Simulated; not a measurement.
# Si4Ru: what a guessed cell relaxes into, part 2 of 4

Aim: relax a trial structure of Si4Ru and see where it ends.

DFT PBE, scalar-relativistic, plane waves, PAW.

## 3. Rough relaxation on the coarse mesh

input.yaml reads:

```yaml
crystal:
  lattice:
    - [-2.87866656, 2.87866656, 2.87866656]
    - [2.87866656, -2.87866656, 2.87866656]
    - [2.87866656, 2.87866656, -2.87866656]
  atoms:
    - { symbol: Si, position: [0.34400001, 0.34400001, 0.34400001] }
    - { symbol: Si, position: [0.65599999, 0.0, 0.0] }
    - { symbol: Si, position: [0.0, 0.0, 0.65599999] }
    - { symbol: Si, position: [0.0, 0.65599999, 0.0] }
    - { symbol: Ru, position: [0.0, 0.0, 0.0] }
basis:
  ecutwfc: 420
kpoints:
  mp_grid: { grid: [4, 4, 4] }
hamiltonian:
  xc: pbe
scf:
  occupations: { method: gaussian, width: 0.1 }
  lower_state_search: "off"
output:
  forces: true
  stress: true
  eigenvalues: true
relax:
  adjacent_minimum: "off"
  f_tol: 0.04
  max_steps: 70
  cell: { stress_tol: 0.4 }
```

Launch:

```console
dft run input.yaml --threads 1 --pin off --max-ram 2560MiB --backend cpu --events-out ev --progress --plain --runs-dir out
```

The program printed:

```text
Warning: RAYON_NUM_THREADS=1 ignored (pool sized by the plan → 1); use --threads N
Engine: dft, x86_64-unknown-linux-gnu
Pseudopotentials: kind: paw
Pseudopotential: Si, paw, valence charge 4, recommended cutoff 420 eV (normal), Si.paw
Pseudopotential: Ru, paw, valence charge 16, recommended cutoff 420 eV (normal), Ru.paw
Functional definition: PBE
  parameter kappa = 0.804
  parameter beta = 0.06672455060314922
  exchange = pbe_x(kappa = kappa, mu = beta*pi^2/3)
  correlation = pbe_c(beta = beta)
Crystal: 5 atoms, lattice volume = 95.419 Å³
Basis set: ecut = 420 eV, 1865 PW (Γ), exchange–correlation on 72×72×72 points (8 copies of the dense FFT grid, shifted against one another)
Bands: 21, of which v1, the nominal top of the filled ones, is band 16 counted from 1 (15 counted from 0)
Symmetry: 24 space group operations
Space group: I-43m (ITA 217), of the structure as read, at distance tolerance 4.6e-5 Å
k-points: 8 of 64 (time reversal used)
Non-local potential: Si, projectors of the file, l = 0: 2, l = 1: 2, l = 2: 2
Non-local potential: Ru, projectors of the file, l = 0: 3, l = 1: 2, l = 2: 2, l = 3: 1
PAW form: soft (Blöchl's): semilocal exchange-correlation on the pseudo side does not see the compensation charge
PAW one-centre angular grid: Si, 110 points (default); XC on 64 Gauss nodes
PAW one-centre angular grid: Ru, 590 points (default); XC on 64 Gauss nodes
Initial density: superposition of atomic densities (neutral atoms: chi_scale 0, normalization atom), corrected by the library's trained network
Initial wavefunctions: pseudopotential atomic-orbital guess
Functional: x = pbe(κ = 0.804, μ = 0.2195149727645171), c = pbe(β = 0.06672455060314922)
SCF iter   1: F=—  HF=-8397.520469 eV  |F-HF|=—  |Δ(HF+E_count)|=         —  Δρ=1.54e-2  dr2=1.56e-1  ethr=1.77e-3  ⟨swp⟩=5.9  Hψ=950  notcnv=0
preconditioner: auto → Resta (q_TF=auto, 2.274 Å⁻¹)  ε∞=7.3  [insulator: Δε(μ)=0.099 eV  Ē_g=7.421 eV  σ=0.100 eV  W_gap=0.51  n_scr=18 (ndim 8)  ℏωp=18.6 eV  f_vac=0.000  D(μ)=5.55/eV (n_scr^D=54)  ε∞_Penn≈7.3]
SCF iter   2: F=—  HF=-8397.536709 eV  |F-HF|=—  |Δ(HF+E_count)|=   1.62e-2  Δρ=7.35e-3  dr2=4.15e-2  ethr=4.88e-4  ⟨swp⟩=2.0  Hψ=352  notcnv=0  defer=2
preconditioner: auto → Kerker (q_TF=auto, 2.274 Å⁻¹)  [metal: Δε(μ)=0.075 eV  Ē_g=7.394 eV  σ=0.100 eV  W_gap=0.40  n_scr=18 (ndim 8)  ℏωp=18.6 eV  f_vac=0.000  D(μ)=5.81/eV (n_scr^D=54)]
SCF iter   3: F=—  HF=-8397.523507 eV  |F-HF|=—  |Δ(HF+E_count)|=   1.32e-2  Δρ=2.89e-3  dr2=7.86e-3  ethr=1.30e-4  ⟨swp⟩=2.0  Hψ=173  notcnv=0  defer=2
SCF iter   4: F=—  HF=-8397.522708 eV  |F-HF|=—  |Δ(HF+E_count)|=   7.99e-4  Δρ=5.85e-4  dr2=3.50e-4  ethr=2.46e-5  ⟨swp⟩=2.5  Hψ=292  notcnv=0  defer=2
SCF iter   5: F=—  HF=-8397.522641 eV  |F-HF|=—  |Δ(HF+E_count)|=   6.65e-5  Δρ=1.48e-4  dr2=3.20e-5  ethr=1.09e-6  ⟨swp⟩=2.9  Hψ=278  notcnv=0  defer=2
SCF iter   6: F=—  HF=-8397.522638 eV  |F-HF|=—  |Δ(HF+E_count)|=   2.76e-6  Δρ=3.21e-5  dr2=1.21e-6  ethr=1.00e-7  ⟨swp⟩=2.2  Hψ=241  notcnv=0  defer=2
SCF iter   7: F=-8397.522639 eV  HF=-8397.522639 eV  |F-HF|=1.02e-8  |Δ(HF+E_count)|=   5.43e-7  Δρ=9.70e-6  dr2=8.42e-8  ethr=3.13e-10  ⟨swp⟩=6.0  Hψ=919  notcnv=0
SCF 1 converged in 7 iterations: F = -8397.522639 eV  dr2 = 8.42e-8
relax step   1: F+E_penalty+E_count = -8397.52263904 eV  Δ(F+E_penalty+E_count) = +0.000e0 eV  max|allowed force component| = 1.424e1 eV/Å  Δτ_max = 0.0000 Å  P = +86.705 GPa  Ω = 95.419 Å³  (7 SCF iters, dr2 threshold 1.00e-7 eV, accepted)
Crystal: 5 atoms, lattice volume = 100.369 Å³
Basis set: ecut = 420 eV, 1961 PW (Γ), exchange–correlation on 72×72×72 points (8 copies of the dense FFT grid, shifted against one another)
Initial density: handed on by an earlier stage of this run
Initial wavefunctions: those handed on with the density
SCF iter   1: F=—  HF=-8413.138362 eV  |F-HF|=—  |Δ(HF+E_count)|=         —  Δρ=6.35e-2  dr2=6.83e0  ethr=3.10e-3  ⟨swp⟩=6.6  Hψ=869  notcnv=0
preconditioner: auto → Kerker (q_TF=auto, 2.255 Å⁻¹)  [metal: Δε(μ)=0.075 eV  Ē_g=6.249 eV  σ=0.100 eV  W_gap=0.36  n_scr=18 (ndim 8)  ℏωp=18.2 eV  f_vac=0.000  D(μ)=6.87/eV (n_scr^D=78)]
SCF iter   2: F=—  HF=-8412.321494 eV  |F-HF|=—  |Δ(HF+E_count)|=   8.17e-1  Δρ=2.85e-2  dr2=1.49e0  ethr=3.10e-3  ⟨swp⟩=2.1  Hψ=342  notcnv=0  defer=5
preconditioner: auto → Resta (q_TF=auto, 2.255 Å⁻¹)  ε∞=9.1  [insulator: Δε(μ)=0.115 eV  Ē_g=6.361 eV  σ=0.100 eV  W_gap=0.51  n_scr=18 (ndim 8)  ℏωp=18.2 eV  f_vac=0.000  D(μ)=4.55/eV (n_scr^D=42)  ε∞_Penn≈9.1]
SCF iter   3: F=—  HF=-8412.069056 eV  |F-HF|=—  |Δ(HF+E_count)|=   2.52e-1  Δρ=4.20e-3  dr2=3.76e-2  ethr=3.10e-3  ⟨swp⟩=2.0  Hψ=260  notcnv=0  defer=5
SCF iter   4: F=—  HF=-8412.062489 eV  |F-HF|=—  |Δ(HF+E_count)|=   6.57e-3  Δρ=9.03e-4  dr2=1.11e-3  ethr=1.17e-4  ⟨swp⟩=2.8  Hψ=336  notcnv=0  defer=3
SCF iter   5: F=—  HF=-8412.062360 eV  |F-HF|=—  |Δ(HF+E_count)|=   1.29e-4  Δρ=1.30e-4  dr2=1.97e-5  ethr=3.47e-6  ⟨swp⟩=2.0  Hψ=250  notcnv=0  defer=3
SCF iter   6: F=—  HF=-8412.062360 eV  |F-HF|=—  |Δ(HF+E_count)|=   7.88e-8  Δρ=3.32e-5  dr2=1.87e-6  ethr=6.16e-8  ⟨swp⟩=2.1  Hψ=283  notcnv=0  defer=3
SCF iter   7: F=-8412.062361 eV  HF=-8412.062361 eV  |F-HF|=3.32e-9  |Δ(HF+E_count)|=   7.37e-7  Δρ=8.75e-6  dr2=1.21e-7  ethr=1.56e-9  ⟨swp⟩=8.0  Hψ=838  notcnv=0
SCF 2 converged in 7 iterations: F = -8412.062361 eV  dr2 = 1.21e-7
relax step   2: F+E_penalty+E_count = -8412.06236078 eV  Δ(F+E_penalty+E_count) = -1.454e1 eV  max|allowed force component| = 5.692e0 eV/Å  Δτ_max = 0.1949 Å  P = +29.933 GPa  Ω = 100.369 Å³  energy of the carried Pulay correction = -1.657e-3 eV  (7 SCF iters, dr2 threshold 5.00e-7 eV, accepted)
Crystal: 5 atoms, lattice volume = 91.882 Å³
SCF iter   1: F=—  HF=-8417.041232 eV  |F-HF|=—  |Δ(HF+E_count)|=         —  Δρ=4.16e-2  dr2=2.75e0  ethr=3.10e-3  ⟨swp⟩=7.0  Hψ=908  notcnv=0
preconditioner: auto → Kerker (q_TF=auto, 2.288 Å⁻¹)  [metal: Δε(μ)=0.074 eV  Ē_g=6.544 eV  σ=0.100 eV  W_gap=0.39  n_scr=18 (ndim 8)  ℏωp=19.0 eV  f_vac=0.000  D(μ)=5.44/eV (n_scr^D=54)]
SCF iter   2: F=—  HF=-8416.756513 eV  |F-HF|=—  |Δ(HF+E_count)|=   2.85e-1  Δρ=1.83e-2  dr2=5.33e-1  ethr=3.10e-3  ⟨swp⟩=1.9  Hψ=254  notcnv=0  defer=2
SCF iter   3: F=—  HF=-8416.683829 eV  |F-HF|=—  |Δ(HF+E_count)|=   7.27e-2  Δρ=2.71e-3  dr2=8.52e-3  ethr=1.66e-3  ⟨swp⟩=2.4  Hψ=251  notcnv=0  defer=2
SCF iter   4: F=—  HF=-8416.682751 eV  |F-HF|=—  |Δ(HF+E_count)|=   1.08e-3  Δρ=3.10e-4  dr2=5.55e-5  ethr=2.66e-5  ⟨swp⟩=2.8  Hψ=321  notcnv=0  defer=2
SCF iter   5: F=—  HF=-8416.682754 eV  |F-HF|=—  |Δ(HF+E_count)|=   2.19e-6  Δρ=6.27e-5  dr2=4.83e-6  ethr=1.73e-7  ⟨swp⟩=2.2  Hψ=269  notcnv=0  defer=2
SCF iter   6: F=-8416.682753 eV  HF=-8416.682753 eV  |F-HF|=1.11e-8  |Δ(HF+E_count)|=   1.61e-7  Δρ=1.09e-5  dr2=1.48e-7  ethr=1.56e-9  ⟨swp⟩=8.0  Hψ=879  notcnv=0
SCF 3 converged in 6 iterations: F = -8416.682753 eV  dr2 = 1.48e-7
relax step   3: F+E_penalty+E_count = -8416.68275333 eV  Δ(F+E_penalty+E_count) = -4.620e0 eV  max|allowed force component| = 3.131e0 eV/Å  Δτ_max = 0.1957 Å  P = +14.670 GPa  Ω = 91.882 Å³  energy of the carried Pulay correction = +1.237e-3 eV  (6 SCF iters, dr2 threshold 5.00e-7 eV, accepted)
Crystal: 5 atoms, lattice volume = 87.878 Å³
Basis set: ecut = 420 eV, 1721 PW (Γ), exchange–correlation on 72×72×72 points (8 copies of the dense FFT grid, shifted against one another)
SCF iter   1: F=—  HF=-8419.794490 eV  |F-HF|=—  |Δ(HF+E_count)|=         —  Δρ=3.76e-2  dr2=2.30e0  ethr=3.10e-3  ⟨swp⟩=8.0  Hψ=912  notcnv=0
preconditioner: auto → Kerker (q_TF=auto, 2.306 Å⁻¹)  [metal: Δε(μ)=0.053 eV  Ē_g=6.684 eV  σ=0.100 eV  W_gap=0.27  n_scr=18 (ndim 8)  ℏωp=19.4 eV  f_vac=0.000  D(μ)=6.08/eV (n_scr^D=54)]
SCF iter   2: F=—  HF=-8419.591194 eV  |F-HF|=—  |Δ(HF+E_count)|=   2.03e-1  Δρ=1.81e-2  dr2=5.32e-1  ethr=3.10e-3  ⟨swp⟩=1.9  Hψ=244  notcnv=0  defer=1
preconditioner: auto → Resta (q_TF=auto, 2.306 Å⁻¹)  ε∞=9.4  [insulator: Δε(μ)=0.183 eV  Ē_g=6.712 eV  σ=0.100 eV  W_gap=0.80  n_scr=18 (ndim 8)  ℏωp=19.4 eV  f_vac=0.000  D(μ)=3.93/eV (n_scr^D=42)  ε∞_Penn≈9.4]
SCF iter   3: F=—  HF=-8419.521708 eV  |F-HF|=—  |Δ(HF+E_count)|=   6.95e-2  Δρ=3.02e-3  dr2=1.77e-2  ethr=1.66e-3  ⟨swp⟩=2.2  Hψ=227  notcnv=0  defer=2
SCF iter   4: F=—  HF=-8419.519615 eV  |F-HF|=—  |Δ(HF+E_count)|=   2.09e-3  Δρ=4.60e-4  dr2=1.39e-4  ethr=5.53e-5  ⟨swp⟩=2.4  Hψ=244  notcnv=0  defer=3
SCF iter   5: F=—  HF=-8419.519620 eV  |F-HF|=—  |Δ(HF+E_count)|=   4.70e-6  Δρ=6.90e-5  dr2=7.06e-6  ethr=4.33e-7  ⟨swp⟩=2.0  Hψ=283  notcnv=0  defer=4
SCF iter   6: F=—  HF=-8419.519620 eV  |F-HF|=—  |Δ(HF+E_count)|=   3.55e-8  Δρ=2.24e-5  dr2=7.00e-7  ethr=1.56e-9  ⟨swp⟩=8.6  Hψ=891  notcnv=0
SCF iter   7: F=-8419.519620 eV  HF=-8419.519620 eV  |F-HF|=6.42e-9  |Δ(HF+E_count)|=   6.04e-8  Δρ=4.13e-6  dr2=1.45e-8  ethr=1.56e-9  ⟨swp⟩=4.1  Hψ=548  notcnv=0
SCF 4 converged in 7 iterations: F = -8419.519620 eV  dr2 = 1.45e-8
relax step   4: F+E_penalty+E_count = -8419.51962015 eV  Δ(F+E_penalty+E_count) = -2.837e0 eV  max|allowed force component| = 1.380e0 eV/Å  Δτ_max = 0.2000 Å  P = +1.313 GPa  Ω = 87.878 Å³  energy of the carried Pulay correction = +2.695e-3 eV  (7 SCF iters, dr2 threshold 5.00e-7 eV, accepted)
Crystal: 5 atoms, lattice volume = 79.007 Å³
Basis set: ecut = 420 eV, 1505 PW (Γ), exchange–correlation on 72×72×72 points (8 copies of the dense FFT grid, shifted against one another)
iter 1 solved again at ethr=1.01e-3 eV; its pass at ethr=3.10e-3 eV (dr2=3.22e-1 eV) is discarded
SCF iter   1: F=—  HF=-8420.314172 eV  |F-HF|=—  |Δ(HF+E_count)|=         —  Δρ=1.94e-2  dr2=3.20e-1  ethr=1.01e-3  ⟨swp⟩=1.0  Hψ=1151  notcnv=0
preconditioner: auto → Kerker (q_TF=auto, 2.347 Å⁻¹)  [metal: Δε(μ)=0.074 eV  Ē_g=7.334 eV  σ=0.100 eV  W_gap=0.36  n_scr=18 (ndim 8)  ℏωp=20.5 eV  f_vac=0.000  D(μ)=7.83/eV (n_scr^D=86)]
SCF iter   2: F=—  HF=-8420.279640 eV  |F-HF|=—  |Δ(HF+E_count)|=   3.45e-2  Δρ=1.01e-2  dr2=6.66e-2  ethr=1.00e-3  ⟨swp⟩=2.0  Hψ=186  notcnv=0
preconditioner: auto → Resta (q_TF=auto, 2.347 Å⁻¹)  ε∞=8.8  [insulator: Δε(μ)=0.124 eV  Ē_g=7.344 eV  σ=0.100 eV  W_gap=0.60  n_scr=18 (ndim 8)  ℏωp=20.5 eV  f_vac=0.000  D(μ)=7.25/eV (n_scr^D=86)  ε∞_Penn≈8.8]
SCF iter   3: F=—  HF=-8420.271873 eV  |F-HF|=—  |Δ(HF+E_count)|=   7.77e-3  Δρ=1.68e-3  dr2=1.93e-3  ethr=2.08e-4  ⟨swp⟩=1.2  Hψ=170  notcnv=0
SCF iter   4: F=—  HF=-8420.272019 eV  |F-HF|=—  |Δ(HF+E_count)|=   1.47e-4  Δρ=2.30e-4  dr2=3.61e-5  ethr=6.04e-6  ⟨swp⟩=2.1  Hψ=227  notcnv=0
SCF iter   5: F=—  HF=-8420.272024 eV  |F-HF|=—  |Δ(HF+E_count)|=   5.17e-6  Δρ=4.77e-5  dr2=1.96e-6  ethr=1.13e-7  ⟨swp⟩=2.1  Hψ=288  notcnv=0
SCF iter   6: F=-8420.272025 eV  HF=-8420.272025 eV  |F-HF|=4.91e-8  |Δ(HF+E_count)|=   4.71e-7  Δρ=1.15e-5  dr2=1.50e-7  ethr=1.56e-9  ⟨swp⟩=6.6  Hψ=821  notcnv=0
SCF 5 converged in 6 iterations: F = -8420.272025 eV  dr2 = 1.50e-7
relax step   5: F+E_penalty+E_count = -8420.27202500 eV  Δ(F+E_penalty+E_count) = -7.524e-1 eV  max|allowed force component| = 8.355e-2 eV/Å  Δτ_max = 0.1954 Å  P = +8.593 GPa  Ω = 79.007 Å³  energy of the carried Pulay correction = +6.166e-3 eV  (6 SCF iters, dr2 threshold 5.00e-7 eV, accepted)
Crystal: 5 atoms, lattice volume = 84.296 Å³
Basis set: ecut = 420 eV, 1601 PW (Γ), exchange–correlation on 72×72×72 points (8 copies of the dense FFT grid, shifted against one another)
iter 1 solved again at ethr=3.05e-5 eV; its pass at ethr=3.10e-3 eV (dr2=9.75e-3 eV) is discarded
SCF iter   1: F=—  HF=-8420.398948 eV  |F-HF|=—  |Δ(HF+E_count)|=         —  Δρ=3.66e-3  dr2=1.04e-2  ethr=3.05e-5  ⟨swp⟩=2.1  Hψ=995  notcnv=0
preconditioner: auto → Resta (q_TF=auto, 2.322 Å⁻¹)  ε∞=9.1  [insulator: Δε(μ)=0.127 eV  Ē_g=6.965 eV  σ=0.100 eV  W_gap=0.61  n_scr=18 (ndim 8)  ℏωp=19.8 eV  f_vac=0.000  D(μ)=6.89/eV (n_scr^D=78)  ε∞_Penn≈9.1]
SCF iter   2: F=—  HF=-8420.397212 eV  |F-HF|=—  |Δ(HF+E_count)|=   1.74e-3  Δρ=1.98e-3  dr2=2.82e-3  ethr=3.05e-5  ⟨swp⟩=1.2  Hψ=174  notcnv=0
SCF iter   3: F=—  HF=-8420.396828 eV  |F-HF|=—  |Δ(HF+E_count)|=   3.83e-4  Δρ=3.52e-4  dr2=1.36e-4  ethr=8.80e-6  ⟨swp⟩=2.1  Hψ=263  notcnv=0
SCF iter   4: F=—  HF=-8420.396874 eV  |F-HF|=—  |Δ(HF+E_count)|=   4.58e-5  Δρ=9.06e-5  dr2=8.83e-6  ethr=4.25e-7  ⟨swp⟩=2.2  Hψ=249  notcnv=0
iter 5 did not close the SCF: its close was put off for the readings that it lacked (scf_convergence_deferred on its scf_iter line)
SCF iter   5: F=-8420.396881 eV  HF=-8420.396881 eV  |F-HF|=5.56e-8  |Δ(HF+E_count)|=   6.53e-6  Δρ=1.84e-5  dr2=3.06e-7  ethr=2.76e-8  ⟨swp⟩=2.0  Hψ=251  notcnv=0
SCF iter   6: F=-8420.396881 eV  HF=-8420.396881 eV  |F-HF|=8.59e-10  |Δ(HF+E_count)|=   1.45e-7  Δρ=1.92e-6  dr2=2.69e-9  ethr=9.56e-10  ⟨swp⟩=2.8  Hψ=651  notcnv=0
SCF 6 converged in 6 iterations: F = -8420.396881 eV  dr2 = 2.69e-9
relax step   6: F+E_penalty+E_count = -8420.39688073 eV  Δ(F+E_penalty+E_count) = -1.249e-1 eV  max|allowed force component| = 9.937e-3 eV/Å  Δτ_max = 0.0095 Å  P = -0.308 GPa  Ω = 84.296 Å³  energy of the carried Pulay correction = +4.055e-3 eV  (6 SCF iters, dr2 threshold 5.00e-7 eV, accepted)
Basis set: ecut = 420 eV, 1601 PW (Γ), exchange–correlation on 64×64×64 points (8 copies of the dense FFT grid, shifted against one another)
Initial wavefunctions: pseudopotential atomic-orbital guess (no wavefunctions were taken with the density)
iter 1 solved again at ethr=2.73e-7 eV; its pass at ethr=3.10e-3 eV (dr2=8.72e-5 eV) is discarded
SCF iter   1: F=—  HF=-8420.394952 eV  |F-HF|=—  |Δ(HF+E_count)|=         —  Δρ=2.07e-4  dr2=5.72e-6  ethr=2.73e-7  ⟨swp⟩=3.0  Hψ=1299  notcnv=0
preconditioner: auto → Resta (q_TF=auto, 2.322 Å⁻¹)  ε∞=9.1  [insulator: Δε(μ)=0.127 eV  Ē_g=6.968 eV  σ=0.100 eV  W_gap=0.61  n_scr=18 (ndim 8)  ℏωp=19.8 eV  f_vac=0.000  D(μ)=6.99/eV (n_scr^D=78)  ε∞_Penn≈9.1]
SCF iter   2: F=—  HF=-8420.394891 eV  |F-HF|=—  |Δ(HF+E_count)|=   6.10e-5  Δρ=1.04e-4  dr2=1.28e-6  ethr=1.79e-8  ⟨swp⟩=2.4  Hψ=281  notcnv=0
SCF iter   3: F=—  HF=-8420.394900 eV  |F-HF|=—  |Δ(HF+E_count)|=   9.51e-6  Δρ=1.15e-5  dr2=1.38e-8  ethr=4.01e-9  ⟨swp⟩=2.4  Hψ=288  notcnv=0
iter 4 did not close the SCF: its close was put off for the readings that it lacked (scf_convergence_deferred on its scf_iter line)
SCF iter   4: F=-8420.394901 eV  HF=-8420.394901 eV  |F-HF|=2.35e-10  |Δ(HF+E_count)|=   3.05e-8  Δρ=1.15e-6  dr2=8.04e-10  ethr=4.30e-11  ⟨swp⟩=2.0  Hψ=285  notcnv=0
iter 5 did not close the SCF: its close was put off for the readings that it lacked (scf_convergence_deferred on its scf_iter line)
SCF iter   5: F=-8420.394901 eV  HF=-8420.394901 eV  |F-HF|=0.00e0  |Δ(HF+E_count)|=  1.82e-10  Δρ=7.77e-8  dr2=2.96e-12  ethr=2.51e-12  ⟨swp⟩=2.1  Hψ=238  notcnv=0
SCF iter   6: F=-8420.394901 eV  HF=-8420.394901 eV  |F-HF|=1.82e-12  |Δ(HF+E_count)|=  1.82e-12  Δρ=1.33e-8  dr2=8.78e-14  ethr=1.00e-12  ⟨swp⟩=2.0  Hψ=409  notcnv=0
SCF 7 converged in 6 iterations: F = -8420.394901 eV  dr2 = 8.78e-14
relax step   7: F+E_penalty+E_count = -8420.39490052 eV  Δ(F+E_penalty+E_count) = +1.980e-3 eV  max|allowed force component| = 9.938e-3 eV/Å  Δτ_max = 0.0000 Å  P = -0.340 GPa  Ω = 84.296 Å³  stress off target by 3.40e-1 GPa  SCF on the basis re-selected at this cell (its energy is not comparable with the rows above)  (6 SCF iters)
basis re-selected at this cell: Δ(F+E_penalty+E_count) = +1.980e-3 eV, ΔP = -0.032 GPa vs the last step (what re-selecting the basis moved, of the pressure what is left beyond the Pulay correction that the steps carried, after the strain that the cell walked since its last selection, with what the two solves' SCF thresholds leave and, on support functions, any second-order correction that the steps lacked; it is no measure of the basis error at this ecutwfc). The dense FFT grid was sized anew with the basis: this SCF ran on 32×32×32 points, the steps before it on 36×36×36, so part of this shift can come from that change (see relax.cell in the input reference). This SCF's stress stands 3.40e-1 GPa from its target on what of the cell is left free (relax.cell.stress_tol is 4.00e-1 GPa) and its largest allowed force component is 9.94e-3 eV/Å (relax.f_tol is 4.00e-2 eV/Å): within both
SCF converged after 6 iterations
Free energy (F): -8420.394901 eV
Harris-Foulkes:  -8420.394901 eV  (|F-HF|=1.82e-12)
Internal energy: -8420.359937 eV  (E = F + TS)
E sigma→0 (E₀):  -8420.377419 eV
Entropy (-TS):   -0.034963 eV (-6.993 meV/atom)
Fermi energy:    10.578530 eV
--- Per-component energies (eV) ---
  E_band       = -185.865660
  E_kinetic    = 680.500294
  E_local      = -2681.904914  (includes V_loc(G=0)·N_el)
  E_nonlocal   = 444.728472
  E_hartree    = 1015.370622
  E_xc         = -412.451836
  E_vxc        = -427.957985  (∫ρ·V_xc dr)
  E_paw        = -5511.509404  (= ΣΔE_a)
  E_vpaw       = -231.972633  (= ΣTr[D̂ρ^β])
  E_aug_tail   = -0.000128  (compensation charges beyond the density's cutoff)
  E_ewald      = -1955.093044
  E_smearing   = -0.034963  (= −TS)
  E_closure    = 0.000000  (closes the sum)
  Σ components = -8420.394901   (vs F -8420.394901, Δ=0.00e0)
--- Forces (eV/Å), atoms counted from 1 ---
  atom   1  Si     0.00993782     0.00993782     0.00993782
  atom   2  Si     0.00993782    -0.00993782    -0.00993782
  atom   3  Si    -0.00993782    -0.00993782     0.00993782
  atom   4  Si    -0.00993782     0.00993782    -0.00993782
  atom   5  Ru     0.00000000    -0.00000000    -0.00000000
  max |Σ_I F_I| component: 6.52e-18 eV/Å
--- Stress (GPa, compression-positive) ---
       -0.339618       0.000000       0.000000
        0.000000      -0.339618       0.000000
        0.000000       0.000000      -0.339618
  P = ⅓ Tr σ = -0.3396 GPa (-3.396 kbar)
--- Band table (eV; the first three rows and the last of 8) ---
  k-point 0: bands = ["-62.4104", "-32.5396", "-32.5396", "-32.5396", "-1.8472", "3.4550", "3.4550", "3.4550", "7.1977", "7.1977", "7.1977", "7.1979", "7.1979", "7.5922", "7.5922", "7.5922", "11.1898", "11.1898", "11.1898", "12.2941", "13.5444"]
  k-point 1: bands = ["-62.4102", "-32.5413", "-32.5404", "-32.5396", "-1.2557", "2.5650", "3.0221", "3.6894", "5.7197", "6.3669", "6.5269", "6.6951", "6.9994", "8.5874", "8.7703", "9.1697", "11.2871", "11.3469", "12.1530", "12.9247", "13.7855"]
  k-point 2: bands = ["-62.4100", "-32.5430", "-32.5413", "-32.5396", "0.1395", "0.7397", "2.6949", "4.0288", "4.9381", "5.8446", "6.3495", "6.6374", "6.6825", "9.4756", "9.9448", "10.1307", "10.7112", "11.9020", "12.1189", "13.4349", "13.8618"]
  k-point 7: bands = ["-62.4097", "-32.5430", "-32.5430", "-32.5430", "1.8778", "1.8778", "1.8778", "3.7129", "3.9566", "3.9566", "5.5513", "5.5513", "5.5513", "9.8874", "9.9674", "9.9674", "12.8713", "12.8713", "12.8713", "15.0704", "15.0704"]
--- Relaxed structure (6 steps of the walk, 6 accepted, 1 SCFs on fresh bases) ---
  F+E_penalty+E_count = -8420.39490052 eV   max|allowed force component| = 9.938e-3 eV/Å   (the final SCF, on the basis selected at the relaxed cell)
  cell:  # Å, volume = 84.2956 Å³
    - [-2.7621567251423924, 2.7621567251423924, 2.7621567251423924]
    - [2.7621567251423924, -2.7621567251423924, 2.7621567251423924]
    - [2.7621567251423924, 2.7621567251423924, -2.7621567251423924]
  atoms:
    - { symbol: Si, position: [0.49975213138221714, 0.49975213138221714, 0.49975213138221714] }
    - { symbol: Si, position: [0.5002478686177829, 0.0, 0.0] }
    - { symbol: Si, position: [0.0, 0.0, 0.5002478686177829] }
    - { symbol: Si, position: [0.0, 0.5002478686177829, 0.0] }
    - { symbol: Ru, position: [-3.886857399715793e-18, -5.7248287282635995e-19, 1.386011165790125e-18] }
```

Wall time 14 s (1 thread of Intel Xeon Platinum 8259CL at 2.50GHz (Skylake/Cascade Lake), shared host); peak memory 0.39 GiB.

The steps of the relaxation:

| step | energy from step 1 (eV/cell) | largest force component (eV/Å) | pressure (GPa) | volume (Å³) |
| --- | --- | --- | --- | --- |
| 1 | 0.0000 | 14.2368 | 86.70 | 95.42 |
| 2 | -14.5397 | 5.6924 | 29.93 | 100.37 |
| 3 | -19.1601 | 3.1310 | 14.67 | 91.88 |
| 4 | -21.9970 | 1.3801 | 1.31 | 87.88 |
| 5 | -22.7494 | 0.0836 | 8.59 | 79.01 |
| 6 | -22.8742 | 0.0099 | -0.31 | 84.30 |
| 7 | -22.8723 | 0.0099 | -0.34 | 84.30 |

Step 1 is the start. Step 7 repeats the geometry before it on a plane-wave basis chosen anew for that cell, so its energy need not be comparable with the rows above.

Lengths and angles in the start's conventional setting:

|  | before | after | change |
| --- | --- | --- | --- |
| a (Å) | 5.757 | 5.524 | -4.0 % |
| b (Å) | 5.757 | 5.524 | -4.0 % |
| c (Å) | 5.757 | 5.524 | -4.0 % |
| volume (Å³/atom) | 19.08 | 16.86 | -11.7 % |
| shortest distance (Å) | 1.715 | 2.391 | +39.4 % |
| space group (0.01 Å) | I-43m | Im-3m | changed |

The run keeps the 24 symmetry operations of the start, so it could not have lowered the symmetry.

(Continued in part 3 of 4.)
